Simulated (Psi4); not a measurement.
**doublet CH2FI+: levels of theory compared**

Aim: a comparison of 3 runs (U-wB97M-V/def2-SVP, U-wB97X/def2-SVP, UDSD-PBEP86/def2-SVP) of doublet CH2FI+. Input form: a Python script.

Program for the calculation: Psi4 1.11.

1 further run of the same task is left out (it didn't finish).

## 1. Starting point

The species is CH2FI+ (5 atoms), meant as a doublet with charge +1. As SMILES of the parent species, `FCI`. The shape is that of a PBE0-D4/def2-TZVP optimisation. That shape belongs to the parent species and isn't relaxed for this state.

Bond lengths: F1–C2 1.353 Å, C2–I3 2.142 Å, C2–H4 1.088 Å, C2–H5 1.088 Å. Angles: F1–C2–I3 111.0°, F1–C2–H4 109.9°, F1–C2–H5 109.9°, I3–C2–H4 106.6°, I3–C2–H5 106.6°, H4–C2–H5 112.7°.

## 2. The energy at U-wB97M-V/def2-SVP (core potential) (run 1)

Input file ch2fi.xyz:

```xyz
5
CH2FI
F      1.196300     0.710900    -0.175500
C      0.160600    -0.114100     0.103400
I     -1.632300     0.547900    -0.864200
H      0.368100    -1.112000    -0.277200
H     -0.042700    -0.106200     1.172200
```

Input file calc.py:

```python
import psi4

psi4.set_memory(1600000000)
psi4.set_num_threads(1)
psi4.core.set_output_file('run.log', False)

with open('ch2fi.xyz') as f:
    atoms = ''.join(f.readlines()[2:])
molecule = psi4.geometry('1 2\n' + atoms + 'symmetry c1')

options = {'reference': 'uks', 'puream': True, 'e_convergence': 1e-09, 'd_convergence': 1e-08, 'scf_type': 'pk', 'dft_radial_points': 99, 'dft_spherical_points': 590, 'maxiter': 100}
psi4.set_options(options)

result, w = psi4.energy('wb97m-v/def2-SVP', return_wfn=True)
print(f'total energy {result:.8f} hartree = {result * 27.211386:.5f} eV')
```

Launch:

```
$ python calc.py
```

run.log:

```text
[...]
    !!!  WARNING: ECP capability is in beta. Please check occupations closely.  !!!
[...]
  Running in c1 symmetry.
[...]
  Nuclear repulsion =  119.814502107405204
[...]
  Multiplicity = 2
[...]
  Nalpha       = 21
  Nbeta        = 20
[...]
    Number of basis functions: 64
[...]
   @UKS iter   1:  -436.24202426992241   -2.99982e+00   4.61698e-03 ADIIS/DIIS
[...]
   @UKS iter  20:  -436.28831380147324   -3.80851e-12   6.23958e-09 DIIS
[...]
   @S^2 Observed:                7.525745218E-01
[...]
  @UKS Final Energy:  -436.28831380147324
   => Energetics <=
    Nuclear Repulsion Energy =            119.8145021074052039
    One-Electron Energy =                -936.4961825551388301
    Two-Electron Energy =                 407.7864491570554719
    DFT Exchange-Correlation Energy =     -27.5551505453946106
    Empirical Dispersion Energy =           0.0000000000000000
    VV10 Nonlocal Energy =                  0.1620680345994972
    Total Energy =                       -436.2883138014732367
[...]
 Multipole Moments:
 ------------------------------------------------------------------------------------
     Multipole            Electronic (a.u.)      Nuclear  (a.u.)        Total (a.u.)
 ------------------------------------------------------------------------------------
 L = 1.  Multiply by 2.5417464519 to convert [e a0] to [Debye]
 Dipole X            :        -36.2532797           36.0756482           -0.1776315
 Dipole Y            :          4.8447540           -5.5434283           -0.6986742
 Dipole Z            :        -13.6384463           14.0729227            0.4344764
 Magnitude           :                                                    0.8417056
[...]
```

On the terminal:

```text
total energy -436.28831380 hartree = -11872.00971 eV
```

Wall time 2.9 min (1 thread of AMD EPYC 7R43 (Zen 3), shared host); peak memory 0.83 GiB.

## 3. Energy and forces at U-wB97X/def2-SVP (core potential) (run 2)

Input file job.py:

```python
import psi4

psi4.set_memory(1600000000)
psi4.set_num_threads(1)
psi4.set_output_file('run.log', False)

mol = psi4.geometry("""
1 2
F
C 1 1.353176
I 2 2.142191 1 111.04382
H 2 1.087988 1 109.94514 3 117.67977
H 2 1.087992 4 112.70252 1 -123.03255
symmetry c1
""")

psi4.set_options({
    'basis': 'def2-SVP',
    'reference': 'uks',
    'puream': True,
    'e_convergence': 1e-09,
    'd_convergence': 1e-08,
    'scf_type': 'pk',
    'dft_radial_points': 99,
    'dft_spherical_points': 590,
    'maxiter': 100,
})

e_tot = psi4.gradient("wb97x")
print('gradient / Eh bohr^-1')
print(e_tot.np.round(6))
```

Launch:

```
$ python job.py
```

run.log:

```text
[...]
    !!!  WARNING: ECP capability is in beta. Please check occupations closely.  !!!
[...]
  Running in c1 symmetry.
[...]
  Nuclear repulsion =  119.814510045695656
[...]
  Multiplicity = 2
[...]
  Nalpha       = 21
  Nbeta        = 20
[...]
    Number of basis functions: 64
[...]
   @UKS iter   1:  -436.32171281069509   -3.06408e+00   4.65862e-03 DIIS/ADIIS
[...]
   @UKS iter  20:  -436.36926304575110   -4.32010e-12   6.04582e-09 DIIS
[...]
   @S^2 Observed:                7.525135689E-01
[...]
  @UKS Final Energy:  -436.36926304575110
   => Energetics <=
    Nuclear Repulsion Energy =            119.8145100456956555
    One-Electron Energy =                -936.4993501710997634
    Two-Electron Energy =                 407.5532841108595790
    DFT Exchange-Correlation Energy =     -27.2377070312065932
    Empirical Dispersion Energy =           0.0000000000000000
    VV10 Nonlocal Energy =                  0.0000000000000000
    Total Energy =                       -436.3692630457510973
[...]
  -Total Gradient:
     Atom            X                  Y                   Z
    ------   -----------------  -----------------  -----------------
       1       -0.000003957489     0.005030071001    -0.025786075216
       2        0.000006275942    -0.007048842014     0.045574621344
       3        0.000000657406     0.006178857128    -0.002521495377
       4       -0.009282204364    -0.001628526129    -0.008795746771
       5        0.009279216685    -0.001625663275    -0.008800153878
[...]
```

Standard output:

```text
gradient / Eh bohr^-1
[[-4.0000e-06  5.0300e-03 -2.5786e-02]
 [ 6.0000e-06 -7.0490e-03  4.5575e-02]
 [ 1.0000e-06  6.1790e-03 -2.5210e-03]
 [-9.2820e-03 -1.6290e-03 -8.7960e-03]
 [ 9.2790e-03 -1.6260e-03 -8.8000e-03]]
```

Wall time 38 s (1 thread of AMD EPYC 7R43 (Zen 3), shared host); peak memory 0.71 GiB.

## 4. A single-point energy at UDSD-PBEP86/def2-SVP (core potential, density fitting for correlation) (run 3)

Input file run.py:

```python
import psi4

psi4.set_memory('1600 MB')
psi4.set_num_threads(1)
psi4.core.set_output_file('ch2fi.out', False)

geom = psi4.geometry("""
1 2
F      2.26067936     1.34340630    -0.33164693
C      0.30349002    -0.21561775     0.19539768
I     -3.08459995     1.03538094    -1.63310132
H      0.69560819    -2.10137545    -0.52383208
H     -0.08069131    -0.20068891     2.21513696
units bohr
symmetry c1
no_reorient
no_com
""")

psi4.set_options({
    'reference': 'uks',
    'puream': True,
    'e_convergence': 1e-09,
    'd_convergence': 1e-08,
    'scf_type': 'pk',
    'dft_radial_points': 99,
    'dft_spherical_points': 590,
    'num_frozen_docc': 6,
    'maxiter': 100,
})

e = psi4.energy("dsd-pbep86/def2-SVP")
print('E =', round(e, 9))
```

Launch:

```
$ python run.py
```

ch2fi.out:

```text
[...]
    !!!  WARNING: ECP capability is in beta. Please check occupations closely.  !!!
[...]
  Running in c1 symmetry.
[...]
  Nuclear repulsion =  119.814502273818107
[...]
  Multiplicity = 2
[...]
  Nalpha       = 21
  Nbeta        = 20
[...]
    Number of basis functions: 64
[...]
   @UKS iter   1:  -435.35147673894704   -3.13240e+00   4.29867e-03 DIIS/ADIIS
[...]
   @UKS iter  20:  -435.39485624923230   -2.12026e-11   8.44917e-09 DIIS
[...]
   @S^2 Observed:                7.565718815E-01
[...]
  @UKS Final Energy:  -435.39485624923230
   => Energetics <=
    Nuclear Repulsion Energy =            119.8145022738181069
    One-Electron Energy =                -936.3123479952882917
    Two-Electron Energy =                 392.1683413971874188
    DFT Exchange-Correlation Energy =     -11.0653519249495176
    Empirical Dispersion Energy =           0.0000000000000000
    VV10 Nonlocal Energy =                  0.0000000000000000
    Total Energy =                       -435.3948562492323049
[...]
 Multipole Moments:
 ------------------------------------------------------------------------------------
     Multipole            Electronic (a.u.)      Nuclear  (a.u.)        Total (a.u.)
 ------------------------------------------------------------------------------------
 L = 1.  Multiply by 2.5417464519 to convert [e a0] to [Debye]
 Dipole X            :         51.9072225          -54.3330275           -2.4258050
 Dipole Y            :        -34.1842777           34.3794093            0.1951316
 Dipole Z            :         40.0853789          -40.9486644           -0.8632855
 Magnitude           :                                                    2.5822216
[...]
```

On the terminal:

```text
E = -435.616609831
```

Wall time 24 s (1 thread of AMD EPYC 7R43 (Zen 3), shared host); peak memory 0.69 GiB.

## 5. All runs side by side

| run | level | task | frozen core orbitals | energy (Eh) | HOMO energy (eV) | LUMO energy (eV) | ⟨S²⟩ | wall time |
| --- | --- | --- | --- | --- | --- | --- | --- | --- |
| 1 | U-wB97M-V/def2-SVP (core potential) | energy | 0 | -436.288314 | -17.12 | -10.27 | 0.753 | 2.9 min |
| 2 | U-wB97X/def2-SVP (core potential) | gradient | 0 | -436.369263 | -17.21 | -10.49 | 0.753 | 38 s |
| 3 | UDSD-PBEP86/def2-SVP (core potential, density fitting for correlation) | energy | 6 | -435.616610 | -16.72 | -10.05 | 0.757 | 24 s |

## 6. What came out

| quantity | value |
| --- | --- |
| run 3: total energy | -435.61661 Eh |
| run 3: HOMO energy (SCF part's orbitals) (highest over α and β) | -16.72 eV |
| run 3: LUMO energy (SCF part's orbitals) (lowest over α and β) | -10.05 eV |
| run 3: ⟨S²⟩ | 0.757 |

What this shows: Totals of different functionals can't be ranked against each other. All runs together took 3.9 min, the longest 2.9 min.
